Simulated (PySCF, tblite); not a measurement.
# C6H8BBrF2: geometry, infrared bands and NMR shifts

Aim: predict the infrared bands and NMR shifts of C6H8BBrF2 (`C=C1[C@@H](Br)[C@H]1CCB(F)F`).

Programs: tblite 0.8.0 and PySCF 2.14.0, with density-fitted response routines of our own. Each step states its level of theory. These are calculated values for one molecule in the gas phase, unless marked as measured. Atoms are numbered from 0 throughout.

## Step 1: The molecule as given

18 atoms, charge 0, multiplicity 1; geometry from: force field or distance geometry start.

Bonds of the start (Å): C0–C1 1.32, C1–C2 1.48, C2–Br3 1.91, C2–C4 1.50, C4–C5 1.49, C5–C6 1.51, C6–B7 1.60, B7–F8 1.45, B7–F9 1.44, C4–C1 1.50, C0–H10 1.09, C0–H11 1.09, C2–H12 1.12, C4–H13 1.11, C5–H14 1.10, C5–H15 1.11, C6–H16 1.12, C6–H17 1.10.

## Step 2: Optimising the geometry with GFN2-xTB

The job: settings as JSON, then the geometry in Å.

```
{"job": {"kind": "relax", "xc": "GFN2-xTB", "basis": "xTB"}, "charge": 0, "multiplicity": 1}
C     -2.779600    -1.179300     0.125600
C     -1.983200    -0.134100     0.041000
C     -1.561400     1.247100     0.369100
Br    -1.033900     1.660700     2.153000
C     -0.692200     0.406800    -0.511200
C      0.493800    -0.304400     0.054600
C      1.744300     0.282400    -0.545900
B      3.062000    -0.422200     0.025400
F      3.148800    -0.622400     1.456400
F      4.291200    -0.282800    -0.706000
H     -3.712500    -1.203600     0.681400
H     -2.510400    -2.084800    -0.413800
H     -2.158000     2.065100    -0.099900
H     -0.724100     0.670300    -1.592700
H      0.579900    -0.208300     1.150700
H      0.343200    -1.384000    -0.144200
H      1.695600     0.127000    -1.656100
H      1.787700     1.373200    -0.399300
```

Started as:

```
$ OMP_NUM_THREADS=1 python probes_run.py task.json out
```

One launch serves the whole session: the jobs run in the order shown.

The log of the run:

```text
step      E/eV     max force
  0    -862.79982    3.610
  1    -863.34693    2.317
  2    -863.56646    2.707
  3    -863.65733    0.854
  4    -863.69697    0.507
  5    -863.71677    0.646
  6    -863.72879    0.336
  7    -863.73962    0.247
  8    -863.74606    0.260
  9    -863.75234    0.184
 10    -863.75713    0.163
 11    -863.76110    0.130
 12    -863.76417    0.137
 13    -863.76719    0.119
 14    -863.77035    0.142
 15    -863.77336    0.148
 16    -863.77585    0.161
 17    -863.77799    0.149
 18    -863.77994    0.114
 19    -863.78157    0.087
 20    -863.78292    0.085
 21    -863.78411    0.070
 22    -863.78518    0.066
 23    -863.78625    0.071
 24    -863.78746    0.092
 25    -863.78891    0.094
 26    -863.79043    0.103
 27    -863.79168    0.091
 28    -863.79252    0.073
 29    -863.79310    0.059
 30    -863.79356    0.051
 31    -863.79394    0.052
 32    -863.79429    0.050
 33    -863.79473    0.056
 34    -863.79540    0.072
 35    -863.79634    0.109
 36    -863.79747    0.113
 37    -863.79861    0.075
 38    -863.79964    0.082
 39    -863.80062    0.083
 40    -863.80165    0.092
 41    -863.80291    0.100
 42    -863.80459    0.117
 43    -863.80668    0.138
 44    -863.80872    0.111
 45    -863.81029    0.096
 46    -863.81161    0.094
 47    -863.81320    0.120
 48    -863.81530    0.153
 49    -863.81771    0.146
 50    -863.81943    0.139
 51    -863.81974    0.178
 52    -863.82240    0.110
 53    -863.82349    0.066
 54    -863.82447    0.073
 55    -863.82500    0.063
 56    -863.82568    0.054
 57    -863.82650    0.066
 58    -863.82744    0.066
 59    -863.82822    0.082
 60    -863.82877    0.076
 61    -863.82940    0.060
 62    -863.83005    0.044
 63    -863.83061    0.074
 64    -863.83129    0.068
 65    -863.83212    0.076
 66    -863.83363    0.071
 67    -863.83504    0.071
 68    -863.83625    0.057
 69    -863.83696    0.112
 70    -863.83774    0.065
 71    -863.83851    0.073
 72    -863.83929    0.117
 73    -863.84034    0.139
 74    -863.84126    0.117
 75    -863.84213    0.069
 76    -863.84313    0.084
 77    -863.84433    0.113
 78    -863.84551    0.110
 79    -863.84659    0.077
 80    -863.84750    0.064
 81    -863.84816    0.067
 82    -863.84875    0.073
 83    -863.84920    0.099
 84    -863.84958    0.059
 85    -863.84994    0.043
 86    -863.85029    0.048
 87    -863.85053    0.038
 88    -863.85103    0.055
 89    -863.85142    0.052
 90    -863.85174    0.051
 91    -863.85203    0.037
 92    -863.85230    0.033
 93    -863.85247    0.027
 94    -863.85255    0.021
 95    -863.85260    0.020
 96    -863.85266    0.017
 97    -863.85273    0.024
 98    -863.85282    0.026
 99    -863.85291    0.023
100    -863.85297    0.024
101    -863.85302    0.022
102    -863.85308    0.020
103    -863.85316    0.023
104    -863.85323    0.018
105    -863.85328    0.018
106    -863.85332    0.015
107    -863.85335    0.013
108    -863.85339    0.013
109    -863.85342    0.013
110    -863.85345    0.012
111    -863.85348    0.011
112    -863.85350    0.013
113    -863.85352    0.014
114    -863.85354    0.013
115    -863.85357    0.012
116    -863.85361    0.014
117    -863.85367    0.020
118    -863.85375    0.031
119    -863.85385    0.035
120    -863.85397    0.030
121    -863.85411    0.031
122    -863.85421    0.043
123    -863.85432    0.025
124    -863.85439    0.017
125    -863.85446    0.014
126    -863.85450    0.012
127    -863.85454    0.013
128    -863.85457    0.011
129    -863.85459    0.010
```

Along the way: (not every step is listed)

```tsv
step	energy from step 0 (eV)	largest force (eV/Å)
0	0.0000	3.6097
1	-0.5471	2.3172
2	-0.7666	2.7069
3	-0.8575	0.8537
4	-0.8972	0.5073
5	-0.9170	0.6461
6	-0.9290	0.3364
7	-0.9398	0.2474
8	-0.9462	0.2601
19	-0.9818	0.0869
30	-0.9937	0.0512
41	-1.0031	0.0997
52	-1.0226	0.1096
63	-1.0308	0.0744
74	-1.0414	0.1173
85	-1.0501	0.0427
96	-1.0528	0.0167
107	-1.0535	0.0127
118	-1.0539	0.0310
124	-1.0546	0.0171
125	-1.0546	0.0136
126	-1.0547	0.0124
127	-1.0547	0.0130
128	-1.0548	0.0107
129	-1.0548	0.0099
```

Close pairs (by a distance rule), those that changed most:

```tsv
bond	before (Å)	after (Å)	change (Å)
B7–F8	1.448	1.317	-0.131
B7–F9	1.437	1.318	-0.119
C2–Br3	1.906	1.941	+0.036
C1–C4	1.505	1.469	-0.035
C2–H12	1.116	1.081	-0.034
C5–C6	1.506	1.534	+0.028
C6–H16	1.122	1.094	-0.028
C4–H13	1.114	1.087	-0.027
```

The final coordinates are the input of the step that follows.

## Step 3: Infrared spectrum with GFN2-xTB

The job: settings as JSON, then the geometry in Å.

```
{"job": {"kind": "ir", "xc": "GFN2-xTB", "basis": "xTB"}, "charge": 0, "multiplicity": 1}
C     -2.946138    -1.046230     0.364284
C     -2.027594    -0.185221     0.009407
C     -1.499226     1.172008     0.128037
Br    -0.838773     1.799720     1.842291
C     -0.742655     0.103507    -0.642207
C      0.536437    -0.496879    -0.099334
C      1.745322     0.398364    -0.401957
B      3.118841    -0.155951     0.141342
F      3.232888    -1.258056     0.852572
F      4.265398     0.450447    -0.092022
H     -3.772488    -0.762712     0.996077
H     -2.912684    -2.071252     0.033200
H     -1.959326     1.993695    -0.403701
H     -0.735577     0.234102    -1.721078
H      0.448187    -0.637928     0.978962
H      0.683993    -1.481864    -0.547004
H      1.819292     0.561318    -1.481166
H      1.575343     1.389248     0.030641
```

The log of the run:

```text
mode    cm-1     km/mol
  1      22.8      0.15
  2      34.8      0.63
  3      70.5      0.24
  4      92.1      4.30
  5     128.5      1.26
  6     150.3      0.89
  7     184.7      0.75
  8     232.3      4.68
  9     346.6      5.26
 10     369.5      7.96
 11     401.1     18.14
 12     434.8      0.30
 13     472.9     26.07
 14     510.6      1.99
 15     576.9      3.02
 16     724.0      5.91
 17     742.2     86.08
 18     773.9      1.49
 19     814.7      2.37
 20     892.1     13.32
 21     911.3     15.85
 22     936.3      9.69
 23     981.9      2.05
 24    1023.9      7.83
 25    1044.0      1.66
 26    1073.8      4.36
 27    1105.6     11.91
 28    1121.6     12.02
 29    1178.0     18.44
 30    1197.7     29.69
 31    1216.0     64.08
 32    1245.2     26.27
 33    1274.1    285.81
 34    1283.7    322.55
 35    1320.2    105.68
 36    1352.5     66.74
 37    1419.4      0.23
 38    1450.4      5.45
 39    1483.7     10.74
 40    1874.1     11.93
 41    2947.7      9.50
 42    2971.5     10.76
 43    2981.6     38.52
 44    2998.2      1.54
 45    3006.2     43.63
 46    3043.4     10.35
 47    3087.2      7.94
 48    3108.5     20.45
```

Which atoms move in the most intense modes:

```tsv
cm⁻¹	km/mol	atoms
742	86.1	H17 18 %, H16 17 %, B7 15 %, C6 14 %
1216	64.1	B7 19 %, H16 16 %, H17 14 %
1274	285.8	B7 45 %, H15 22 %
1284	322.6	B7 57 %, F8 12 %, H15 11 %
1320	105.7	C4 26 %, H13 16 %, B7 11 %
1352	66.7	H14 24 %, C5 21 %, H15 10 %
2982	38.5	H15 75 %, H14 11 %
3006	43.6	H14 51 %, H13 38 %
```

## Step 4: Nuclear shieldings: PBE0/pcSseg-1

Settings changed since step 3:

```diff
@@ -1,2 +1,2 @@
-{"job": {"kind": "ir", "xc": "GFN2-xTB", "basis": "xTB"}, "charge": 0, "multiplicity": 1}
+{"job": {"kind": "nmr", "xc": "PBE0", "basis": "pcSseg-1"}, "charge": 0, "multiplicity": 1}
 C     -2.946138    -1.046230     0.364284
```

With the program's defaults for keys left out, this is: GIAO PBE0/pcSseg-1 NMR shielding, non-relativistic, gas phase.

The log of the run:

```text
coarse grid: 73968 points
cycle   1  E = -3030.9997085592  dE =  1.853e-01  |g| = 9.475e-01  |ddm| = 4.024e+00
cycle   2  E = -3030.9609094030  dE =  3.880e-02  |g| = 9.441e-01  |ddm| = 9.556e-01
cycle   3  E = -3031.0851782956  dE = -1.243e-01  |g| = 1.885e-01  |ddm| = 6.276e-01
cycle   4  E = -3031.0899769630  dE = -4.799e-03  |g| = 5.205e-02  |ddm| = 1.362e-01
cycle   5  E = -3031.0904433041  dE = -4.663e-04  |g| = 1.709e-02  |ddm| = 5.624e-02
cycle   6  E = -3031.0905147895  dE = -7.149e-05  |g| = 4.954e-03  |ddm| = 2.040e-02
cycle   7  E = -3031.0905207070  dE = -5.918e-06  |g| = 8.237e-04  |ddm| = 4.758e-03
final grid: 157720 points
cycle   8  E = -3031.0904103341  dE = -6.668e-09  |g| = 9.955e-04  |ddm| = 3.156e-03
cycle   9  E = -3031.0904101568  dE =  1.773e-07  |g| = 1.349e-03  |ddm| = 2.133e-03
cycle  10  E = -3031.0904105739  dE = -4.171e-07  |g| = 1.574e-04  |ddm| = 1.130e-03
cycle  11  E = -3031.0904105800  dE = -6.135e-09  |g| = 3.500e-05  |ddm| = 1.812e-04
cycle  12  E = -3031.0904105802  dE = -2.292e-10  |g| = 7.889e-06  |ddm| = 3.348e-05
converged SCF energy = -3031.0904105802

GIAO shielding tensors (ppm)
atom      isotropic    diamagn.    paramagn.     s11        s22        s33       span
  0 C       71.245     255.788    -184.542    -34.222     75.074    172.883    207.105
  1 C       41.980     266.309    -224.330    -55.882     -5.174    186.995    242.877
  2 C      148.255     250.099    -101.844    100.522    136.397    207.845    107.324
  3 Br    2286.679    3123.521    -836.842   1772.057   2033.116   3054.863   1282.806
  4 C      159.577     243.472     -83.895    131.732    143.820    203.179     71.447
  5 C      158.199     246.814     -88.614    144.720    153.683    176.195     31.475
  6 C      172.061     253.426     -81.364    159.891    164.312    191.980     32.089
  7 B       71.481     191.697    -120.216     43.229     79.361     91.851     48.621
  8 F      241.337     469.397    -228.060     53.244    293.076    377.692    324.449
  9 F      238.311     463.410    -225.099     59.536    293.497    361.899    302.363
 10 H       25.525      28.502      -2.977     22.651     23.426     30.498      7.847
 11 H       25.669      31.573      -5.904     22.921     23.580     30.505      7.584
 12 H       28.004      31.170      -3.167     20.204     26.034     37.772     17.568
 13 H       30.088      30.734      -0.646     24.159     27.423     38.683     14.524
 14 H       30.164      31.603      -1.439     25.928     31.551     33.011      7.083
 15 H       29.715      31.871      -2.156     23.500     29.866     35.778     12.278
 16 H       30.684      30.485       0.199     26.021     29.536     36.494     10.473
 17 H       29.909      31.030      -1.121     23.283     32.042     34.402     11.119
```

Run time: 1.7 min. Hardware: 1 thread of Arm Neoverse N1, shared host; peak memory 0.98 GiB.

The references, computed at this level on geometries of the same kind, shield at (ppm): 1H TMS 31.72, 13C TMS 186.9, 19F CFCl3 170.9, 11B BF3·OEt2 100.1, 79Br HBr 2622. Their shielding less the atom's gives the shift. The references are single molecules in the gas phase, so shifts against H2O, NH3, PH3, H3PO4 or CFCl3 are not on the usual liquid scales and can be off by tens of ppm. Atoms listed in one row are averaged.

```tsv
atoms	environment	σ (ppm)	δ (ppm)	δ scaled to CDCl3
C1	fully substituted alkene carbon	42.0	144.9	139.6
C0	terminal =CH2 carbon	71.2	115.7	111.0
C2	three-membered-ring carbon bearing a halogen	148.3	38.7	21.0
C5	sp3 CH2	158.2	28.7	26.1
C4	three-membered-ring carbon	159.6	27.3	24.8
C6	sp3 CH2 bonded to B	172.1	14.9	12.6
H10	hydrogen on a terminal =CH2 carbon	25.53	6.19	5.94
H11	hydrogen on a terminal =CH2 carbon	25.67	6.05	5.81
H12	hydrogen on a three-membered-ring carbon bearing a halogen	28.00	3.71	3.61
H15	hydrogen on an sp3 CH2	29.71	2.00	1.99
H17	hydrogen on an sp3 CH2 bonded to B	29.91	1.81	1.81
H13	hydrogen on a three-membered-ring carbon	30.09	1.63	1.64
H14	hydrogen on an sp3 CH2	30.16	1.55	1.57
H16	hydrogen on an sp3 CH2 bonded to B	30.68	1.03	1.08
Br3	bromine bonded to C	2287	335	–
B7	boron bonded to C, 2 F	71.5	28.6	–
F8, F9	fluorine bonded to B	239.8	-68.9	–
```

The scaled column applies a straight-line fit of computed shieldings to shifts measured in CDCl3, with any fitted terms for Cl, Br or S neighbours, and one for carbons that bear F (root-mean-square error 0.16 ppm for H, 1.9 ppm for C).

The run also stored atomic charges by several schemes (e):

```tsv
atoms	Mulliken	IAO	Hirshfeld	ESP fit
C0	-0.10	-0.31	-0.09	-0.49
C1	-0.14	0.01	-0.01	0.11
C2	-0.15	-0.20	-0.03	-0.32
Br3	-0.12	-0.05	-0.02	-0.06
C4	-0.18	-0.13	-0.04	-0.07
C5	-0.15	-0.24	-0.07	0.10
C6	-0.49	-0.46	-0.15	-0.41
B7	0.77	0.74	0.32	0.81
F8, F9	-0.29	-0.31	-0.14	-0.33
```

Mayer bond orders: C0–C1 2.08, C1–C2 0.87, C2–Br3 1.01, C2–C4 0.90, C4–C5 1.00, C5–C6 1.01, C6–B7 0.98, B7–F8 1.12, B7–F9 1.13, C4–C1 0.90.

Ring of atoms C1, C2, C4: NICS(0) -29.3, NICS(1) -7.8, NICS(1)zz -16.5 ppm (means of both faces).

The two faces differ (NICS(1)zz -20.8 and -12.2 ppm).

In rings of three or four atoms NICS is ruled by the nearby σ bonds, so it says little on aromaticity.

## Step 5: Outcome

```
                                                                 quantity                                               value
                                strongest single infrared mode (GFN2-xTB)                               1284 cm⁻¹, 323 km/mol
                                             zero-point energy (GFN2-xTB)                                       80.9 kcal/mol
                                   13C shifts against TMS (PBE0/pcSseg-1)            144.9, 115.7, 38.7, 28.7, 27.3, 14.9 ppm
                                    1H shifts against TMS (PBE0/pcSseg-1)  6.19, 6.05, 3.71, 2.00, 1.81, 1.63, 1.55, 1.03 ppm
                                  79Br shifts against HBr (PBE0/pcSseg-1)                                             335 ppm
                              11B shifts against BF3·OEt2 (PBE0/pcSseg-1)                                            28.6 ppm
19F shifts against CFCl3 (PBE0/pcSseg-1, means over atoms taken as alike)                                           -68.9 ppm
```

What this shows: Relaxing lowered the energy by 1.055 eV in 129 steps; the close pair that moved most is B7–F8, from 1.448 to 1.317 Å. No mode is imaginary among the 48: a minimum at this level. The strongest single mode, at 1284 cm⁻¹, moves mainly B7. Unscaled tight-binding wavenumbers are off by several per cent, some by more. Its intensities can rank the bands wrongly. C2 stands next to heavy halogen, whose spin-orbit shielding this run leaves out, so the computed shift lies too far downfield, most of all for carbon beside Br or I. The most deshielded carbon is C1 (fully substituted alkene carbon), at 144.9 ppm: the olefinic region. At PBE0/pcSseg-1: The widest tensor belongs to Br3: span 1283 ppm, with a paramagnetic part of -837 ppm. Spin-orbit coupling is left out, which matters for shieldings and couplings at and beside the heavy atoms.
